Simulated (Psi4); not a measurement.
**WCl4O (SMILES O=[W](Cl)(Cl)(Cl)Cl): CAM-B3LYP/def2-SVP (core potential)**

Aim: the energy change on altering one bond length of WCl4O at CAM-B3LYP/def2-SVP (core potential), from 2 runs. 

The calculation is run with Psi4 1.11.

2 further runs of the same task are left out: 2 set aside as unsound or not needed.

### Step 1. The molecule

WCl4O has 6 atoms, charge 0, and is taken as a singlet. SMILES: `O=[W](Cl)(Cl)(Cl)Cl`. The coordinates come from a PBE0-D4/def2-TZVP relaxation.

Bond lengths: O1–W2 1.668 Å, W2–Cl3 2.287 Å, W2–Cl4 2.287 Å, W2–Cl5 2.287 Å, W2–Cl6 2.287 Å. Angles: O1–W2–Cl3 104.0°, O1–W2–Cl4 103.9°, O1–W2–Cl5 103.9°, O1–W2–Cl6 103.9°, Cl3–W2–Cl4 152.1°, Cl3–W2–Cl5 86.7°, Cl3–W2–Cl6 86.7°, Cl4–W2–Cl5 86.7°, Cl4–W2–Cl6 86.7°, Cl5–W2–Cl6 152.1°.

### Step 2. The energy at CAM-B3LYP/def2-SVP (core potential)

The input, input.json:

```json
{
  "schema_name": "qcschema_input",
  "schema_version": 1,
  "molecule": {
    "schema_name": "qcschema_molecule",
    "schema_version": 2,
    "symbols": ["O", "W", "Cl", "Cl", "Cl", "Cl"],
    "geometry": [-0.01899175, -3.301635, 0.35245282, -0.00096376, -0.16831791, 0.0179713, 3.61935465, 1.07321326, 2.02633443, -3.6093958, 0.66234901, -2.21160318, 2.13384095, 0.47139218, -3.68543837, -2.12386319, 1.26301735, 3.50028301],
    "molecular_charge": 0,
    "molecular_multiplicity": 1,
    "fix_symmetry": "c1",
    "fix_com": true,
    "fix_orientation": true
  },
  "driver": "energy",
  "model": {
    "method": "cam-b3lyp",
    "basis": "def2-SVP"
  },
  "keywords": {
    "puream": true,
    "e_convergence": 1e-09,
    "d_convergence": 1e-08,
    "scf_type": "pk",
    "dft_radial_points": 99,
    "dft_spherical_points": 590,
    "scf_properties": ["WIBERG_LOWDIN_INDICES", "DIPOLE", "MULLIKEN_CHARGES"]
  }
}
```

On the command line:

```console
$ psi4 --qcschema input.json -n 1 --memory 2200MB
```

stdout:

```text
[...]
    !!!  WARNING: ECP capability is in beta. Please check occupations closely.  !!!
[...]
  Running in c1 symmetry.
[...]
  Nuclear repulsion =  611.276188651592065
[...]
  Multiplicity = 1
[...]
  Nalpha       = 45
  Nbeta        = 45
[...]
    Number of basis functions: 118
[...]
   @RKS iter   1: -1981.95434520336448   -9.85911e-02   1.03842e-02 ADIIS/DIIS
[...]
   @RKS iter  15: -1982.67421698721887   -1.04592e-11   4.39075e-09 DIIS
[...]
    Orbital Energies [Eh]
    ---------------------
    Doubly Occupied:
       1A   -101.603074     2A   -101.603058     3A   -101.603045
       4A   -101.603038     5A    -19.310000     6A     -9.559114
       7A     -9.559099     8A     -9.559093     9A     -9.559092
      10A     -7.325401    11A     -7.325375    12A     -7.325367
      13A     -7.325361    14A     -7.320840    15A     -7.320826
      16A     -7.320820    17A     -7.320815    18A     -7.320782
      19A     -7.320778    20A     -7.320775    21A     -7.320771
      22A     -3.237492    23A     -1.890464    24A     -1.871262
      25A     -1.871261    26A     -1.062956    27A     -0.944501
      28A     -0.919947    29A     -0.914113    30A     -0.914105
      31A     -0.550261    32A     -0.548065    33A     -0.548064
      34A     -0.528534    35A     -0.523302    36A     -0.509536
[...]
  @RKS Final Energy: -1982.67421698721887
   => Energetics <=
    Nuclear Repulsion Energy =            611.2761886515920651
    One-Electron Energy =               -3975.3259524455970677
    Two-Electron Energy =                1479.5365188030141326
    DFT Exchange-Correlation Energy =     -98.1609719962278575
    Empirical Dispersion Energy =           0.0000000000000000
    VV10 Nonlocal Energy =                  0.0000000000000000
    Total Energy =                      -1982.6742169872188697
[...]
 Multipole Moments:
 ------------------------------------------------------------------------------------
     Multipole            Electronic (a.u.)      Nuclear  (a.u.)        Total (a.u.)
 ------------------------------------------------------------------------------------
 L = 1.  Multiply by 2.5417464519 to convert [e a0] to [Debye]
 Dipole X            :         -0.1720908            0.1734957            0.0014050
 Dipole Y            :        -29.9813934           30.2199899            0.2385964
 Dipole Z            :          3.2005226           -3.2259891           -0.0254665
 Magnitude           :                                                    0.2399558
[...]
  Mulliken Charges: (a.u.)
   Center  Symbol    Alpha    Beta     Spin     Total
       1     O     4.09422  4.09422  0.00000 -0.18844
       2     W     6.55321  6.55321  0.00000  0.89357
       3    CL     8.58814  8.58814  0.00000 -0.17627
       4    CL     8.58814  8.58814  0.00000 -0.17628
       5    CL     8.58814  8.58814  0.00000 -0.17629
       6    CL     8.58815  8.58815  0.00000 -0.17629
   Total alpha = 45.00000, Total beta = 45.00000, Total charge =  0.00000
  Wiberg Bond Indices using Orthogonal Lowdin Orbitals:
[...]
```

The result, in JSON:

```text
{
 "driver": "energy",
 "model": {
  "method": "cam-b3lyp",
  "basis": "def2-SVP"
 },
 "success": true,
 "return_result": -1982.6742169872189,
 "properties": {
  "calcinfo_nbasis": 118,
  "calcinfo_nmo": 118,
  "calcinfo_nalpha": 45,
  "calcinfo_nbeta": 45,
  "calcinfo_natom": 6,
  "nuclear_repulsion_energy": 611.2761886515921,
  "return_energy": -1982.6742169872189,
  "scf_one_electron_energy": -3975.325952445597,
  "scf_two_electron_energy": 1479.5365188030141,
  "scf_xc_energy": -98.16097199622786,
  "scf_dipole_moment": [0.0014049607789150542, 0.23859644566302407, -0.025466525588227373],
  "scf_total_energy": -1982.6742169872189,
  "scf_iterations": 15
 }
}
```

It took 26 s on 1 thread of AMD EPYC 7R43 (Zen 3), shared host; peak memory 0.86 GiB.

### Step 3. The distorted shape: energy and forces at CAM-B3LYP/def2-SVP (core potential)

The input, calc.in:

```
memory 2200 MB

molecule mol {
  0 1
  O
  W 1 r2
  Cl 2 r3 1 a3
  Cl 2 r4 1 a4 3 d4
  Cl 2 r5 1 a5 4 d5
  Cl 2 r6 1 a6 5 d6

  r2 = 1.9177
  r3 = 2.287223
  a3 = 103.95067
  r4 = 2.287233
  a4 = 103.94987
  d4 = -179.99979
  r5 = 2.287237
  a5 = 103.94196
  d5 = -89.99999
  r6 = 2.287241
  a6 = 103.94263
  d6 = 179.99978
  symmetry c1
  no_reorient
  no_com
}

set globals {
  basis                def2-SVP
  reference            rks
  puream               true
  e_convergence        1e-09
  d_convergence        1e-08
  scf_type             pk
  dft_radial_points    99
  dft_spherical_points 590
}

e, wfn = gradient('cam-b3lyp', return_wfn=True)
oeprop(wfn, 'DIPOLE', 'WIBERG_LOWDIN_INDICES', 'MULLIKEN_CHARGES', title='CAM-B3LYP')
print_variables()
```

On the command line:

```console
$ psi4 -i calc.in -o calc.out -n 1
```

calc.out:

```text
[...]
    !!!  WARNING: ECP capability is in beta. Please check occupations closely.  !!!
[...]
  Running in c1 symmetry.
[...]
  Nuclear repulsion =  601.623359859525749
[...]
  Multiplicity = 1
[...]
  Nalpha       = 45
  Nbeta        = 45
[...]
    Number of basis functions: 118
[...]
   @RKS iter   1: -1981.69157201987900   -4.98602e-03   1.12862e-02 ADIIS/DIIS
[...]
   @RKS iter  16: -1982.62440838862790   -5.68434e-12   6.06675e-09 DIIS
[...]
    Orbital Energies [Eh]
    ---------------------
    Doubly Occupied:
       1A   -101.613218     2A   -101.613201     3A   -101.613189
       4A   -101.613181     5A    -19.285713     6A     -9.568927
       7A     -9.568912     8A     -9.568905     9A     -9.568904
      10A     -7.335203    11A     -7.335178    12A     -7.335170
      13A     -7.335163    14A     -7.330819    15A     -7.330815
      16A     -7.330811    17A     -7.330808    18A     -7.330502
      19A     -7.330489    20A     -7.330481    21A     -7.330476
      22A     -3.245078    23A     -1.879683    24A     -1.879682
      25A     -1.872945    26A     -1.007794    27A     -0.952050
      28A     -0.927856    29A     -0.921924    30A     -0.921915
      31A     -0.539239    32A     -0.535838    33A     -0.516384
      34A     -0.505004    35A     -0.504998    36A     -0.492138
[...]
  @RKS Final Energy: -1982.62440838862790
   => Energetics <=
    Nuclear Repulsion Energy =            601.6233598595257490
    One-Electron Energy =               -3955.9193263573979493
    Two-Electron Energy =                1469.7186545160218429
    DFT Exchange-Correlation Energy =     -98.0470964067776691
    Empirical Dispersion Energy =           0.0000000000000000
    VV10 Nonlocal Energy =                  0.0000000000000000
    Total Energy =                      -1982.6244083886278986
[...]
  -Total Gradient:
     Atom            X                  Y                   Z
    ------   -----------------  -----------------  -----------------
       1        0.000000432032     0.000000567535    -0.169555234097
       2        0.000000640889    -0.000003405399     0.176035367049
       3        0.000000212925     0.000275765345    -0.001618703274
       4       -0.000000766864    -0.000272607596    -0.001618467410
       5       -0.000274057181     0.000000367586    -0.001618961933
       6        0.000273541168    -0.000000689806    -0.001618326514
[...]
 Multipole Moments:
 ------------------------------------------------------------------------------------
     Multipole            Electronic (a.u.)      Nuclear  (a.u.)        Total (a.u.)
 ------------------------------------------------------------------------------------
 L = 1.  Multiply by 2.5417464519 to convert [e a0] to [Debye]
 Dipole X            :          0.0000970           -0.0000815            0.0000155
 Dipole Y            :         -0.0004063            0.0003792           -0.0000271
 Dipole Z            :        -17.8664771           18.6060719            0.7395948
 Magnitude           :                                                    0.7395948
[...]
  Mulliken Charges: (a.u.)
   Center  Symbol    Alpha    Beta     Spin     Total
       1     O     4.15547  4.15547  0.00000 -0.31094
       2     W     6.53504  6.53504  0.00000  0.92992
       3    CL     8.57737  8.57737  0.00000 -0.15474
       4    CL     8.57737  8.57737  0.00000 -0.15474
       5    CL     8.57738  8.57738  0.00000 -0.15475
       6    CL     8.57738  8.57738  0.00000 -0.15476
   Total alpha = 45.00000, Total beta = 45.00000, Total charge =  0.00000
  Wiberg Bond Indices using Orthogonal Lowdin Orbitals:
[...]
```

Run time: 47 s. Hardware: 1 thread of AMD EPYC 7R43 (Zen 3), shared host; peak memory 0.87 GiB.

### Step 4. Outcome

Level: CAM-B3LYP/def2-SVP (core potential).

```
                                                         quantity           value
                                        first shape: total energy  -1982.67422 Eh
                                       first shape: dipole moment          0.61 D
                                         first shape: HOMO energy       -10.21 eV
                                         first shape: LUMO energy        -3.98 eV
                                       first shape: HOMO–LUMO gap         6.23 eV
                                    distorted shape: total energy  -1982.62441 Eh
                                   distorted shape: dipole moment          1.88 D
                                     distorted shape: HOMO energy       -10.43 eV
                                     distorted shape: LUMO energy        -4.16 eV
                                   distorted shape: HOMO–LUMO gap         6.27 eV
                        distorted shape: largest force on an atom      9.052 eV/Å
energy change with the O1–W2 bond stretched from 1.668 to 1.918 Å        1.355 eV
```

In words: With the O1–W2 bond stretched from 1.668 to 1.918 Å the energy rises by 1.36 eV (31 kcal/mol). The first shape isn't relaxed at this level, so the change isn't measured from a minimum. Mulliken charges (first shape) run from -0.19 on O1 to +0.89 on W2.
